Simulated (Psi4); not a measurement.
**BP86/def2-SVP (core potential, sweep point 1) run of SnTe (SMILES [Sn][Te])**

Aim: the vertical ionisation energy of SnTe at BP86/def2-SVP (core potential, sweep point 1), from 2 runs. 

The results are computed with Psi4 1.11.

**1. The system as given**

SnTe has 2 atoms, charge 0, and is taken as a singlet. SMILES: `[Sn][Te]`. The coordinates come from a PBE0-D4/def2-TZVP relaxation.

Bond lengths: Sn1–Te2 2.518 Å.

**2. The energy at BP86/def2-SVP (core potential, sweep point 1)**

The input, input.inp:

```
memory 1600 mb

molecule m {
  Sn     0.000000     0.000000     0.009440
  Te     0.000000     0.000000     2.527330
  symmetry c1
}

set globals {
  puream true
  scf_type pk
  dft_radial_points 99
  dft_spherical_points 590
}

e_tot, wfn = energy("bp86/def2-SVP", return_wfn=True)
print_variables()
```

Started as:

```
$ psi4 input.inp input.out -n 1
```

input.out:

```text
[...]
    !!!  WARNING: ECP capability is in beta. Please check occupations closely.  !!!
[...]
  Running in c1 symmetry.
[...]
  Nuclear repulsion =  110.968138891595729
[...]
  Multiplicity = 1
[...]
  Nalpha       = 23
  Nbeta        = 23
[...]
    Number of basis functions: 52
[...]
   @RKS iter   1:  -482.24196752164846   -2.75172e+00   1.29053e-02 DIIS/ADIIS
[...]
   @RKS iter  11:  -482.62415751450339   -1.71337e-08   1.00109e-07 DIIS
[...]
    Orbital Energies [Eh]
    ---------------------
    Doubly Occupied:
       1A     -6.027211     2A     -4.915121     3A     -4.200521
       4A     -4.198952     5A     -4.198952     6A     -3.296672
       7A     -3.296672     8A     -3.290176     9A     -1.483988
      10A     -1.482000    11A     -1.482000    12A     -1.480228
      13A     -1.480227    14A     -0.957985    15A     -0.957985
      16A     -0.955017    17A     -0.953251    18A     -0.953251
      19A     -0.561009    20A     -0.397986    21A     -0.226461
      22A     -0.217322    23A     -0.217322
[...]
  @RKS Final Energy:  -482.62415751450339
   => Energetics <=
    Nuclear Repulsion Energy =            110.9681388915957285
    One-Electron Energy =               -1065.4302248478097681
    Two-Electron Energy =                 510.9078431083239025
    DFT Exchange-Correlation Energy =     -39.0699146666132009
    Empirical Dispersion Energy =           0.0000000000000000
    VV10 Nonlocal Energy =                  0.0000000000000000
    Total Energy =                       -482.6241575145033949
[...]
 Multipole Moments:
 ------------------------------------------------------------------------------------
     Multipole            Electronic (a.u.)      Nuclear  (a.u.)        Total (a.u.)
 ------------------------------------------------------------------------------------
 L = 1.  Multiply by 2.5417464519 to convert [e a0] to [Debye]
 Dipole X            :          0.0000067            0.0000000            0.0000067
 Dipole Y            :         -0.0000003            0.0000000           -0.0000003
 Dipole Z            :         -1.1684638            0.3755312           -0.7929326
 Magnitude           :                                                    0.7929326
[...]
```

Run time: 5.1 s. Hardware: 1 thread of Intel Xeon at 2.70GHz, shared host; peak memory 0.35 GiB.

**3. The doublet cation at the same level**

The input, snte.in:

```
memory 1600 MB

molecule mol {
  1 2
  Sn     0.000000     0.000000     0.009440
  Te     0.000000     0.000000     2.527330
  units angstrom
  symmetry c1
}

set reference uks
set puream true
set scf_type pk
set dft_radial_points 99
set dft_spherical_points 590
set maxiter 100

E, wfn = energy('bp86/def2-SVP', return_wfn=True)
print_variables()
```

Started as:

```
$ psi4 -i snte.in -o snte.out -n 1
```

snte.out:

```text
[...]
    !!!  WARNING: ECP capability is in beta. Please check occupations closely.  !!!
[...]
  Running in c1 symmetry.
[...]
  Nuclear repulsion =  110.968138891595729
[...]
  Multiplicity = 2
[...]
  Nalpha       = 23
  Nbeta        = 22
[...]
    Number of basis functions: 52
[...]
   @UKS iter   1:  -481.98752545362845   -2.49728e+00   1.12157e-02 DIIS/ADIIS
[...]
   @UKS iter  13:  -482.30062217411859   -4.49032e-08   6.49015e-07 DIIS
[...]
   @S^2 Observed:                7.530738094E-01
[...]
    Orbital Energies [Eh]
    ---------------------
    Alpha Occupied:
       1A     -6.275444     2A     -5.147012     3A     -4.457007
       4A     -4.445052     5A     -4.441432     6A     -3.531813
       7A     -3.526739     8A     -3.521094     9A     -1.738891
      10A     -1.736342    11A     -1.732608    12A     -1.723665
      13A     -1.723034    14A     -1.192065    15A     -1.191034
      16A     -1.187690    17A     -1.185479    18A     -1.182852
      19A     -0.811684    20A     -0.624968    21A     -0.469217
      22A     -0.446422    23A     -0.440690
    Alpha Virtual:
      24A     -0.341087    25A     -0.327408    26A     -0.218548
[...]
  @UKS Final Energy:  -482.30062217411859
   => Energetics <=
    Nuclear Repulsion Energy =            110.9681388915957285
    One-Electron Energy =               -1054.4721398974086242
    Two-Electron Energy =                 500.0556831111812244
    DFT Exchange-Correlation Energy =     -38.8523042794868800
    Empirical Dispersion Energy =           0.0000000000000000
    VV10 Nonlocal Energy =                  0.0000000000000000
    Total Energy =                       -482.3006221741185868
[...]
 Multipole Moments:
 ------------------------------------------------------------------------------------
     Multipole            Electronic (a.u.)      Nuclear  (a.u.)        Total (a.u.)
 ------------------------------------------------------------------------------------
 L = 1.  Multiply by 2.5417464519 to convert [e a0] to [Debye]
 Dipole X            :         -0.0000778            0.0000000           -0.0000778
 Dipole Y            :          0.0000064            0.0000000            0.0000064
 Dipole Z            :         -1.1871186            0.3755312           -0.8115874
 Magnitude           :                                                    0.8115874
[...]
```

It took 6.6 s on 1 thread of Intel Xeon at 2.70GHz, shared host; peak memory 0.36 GiB.

**4. Results**

Level: BP86/def2-SVP (core potential, sweep point 1).

```
                                          quantity          value
                        singlet SnTe: total energy  -482.62416 Eh
                       singlet SnTe: dipole moment         2.02 D
                         singlet SnTe: HOMO energy       -5.91 eV
                         singlet SnTe: LUMO energy       -3.33 eV
                       singlet SnTe: HOMO–LUMO gap        2.59 eV
                      doublet cation: total energy  -482.30062 Eh
doublet cation: HOMO energy (highest over α and β)      -11.74 eV
 doublet cation: LUMO energy (lowest over α and β)      -11.69 eV
                              doublet cation: ⟨S²⟩          0.753
vertical ionisation energy (to the doublet cation)       8.804 eV
```

**Reading.** The vertical ionisation energy comes to 8.80 eV (849 kJ/mol). −ε(HOMO) before ionisation, 5.91 eV, is 2.89 eV below this ionisation energy.
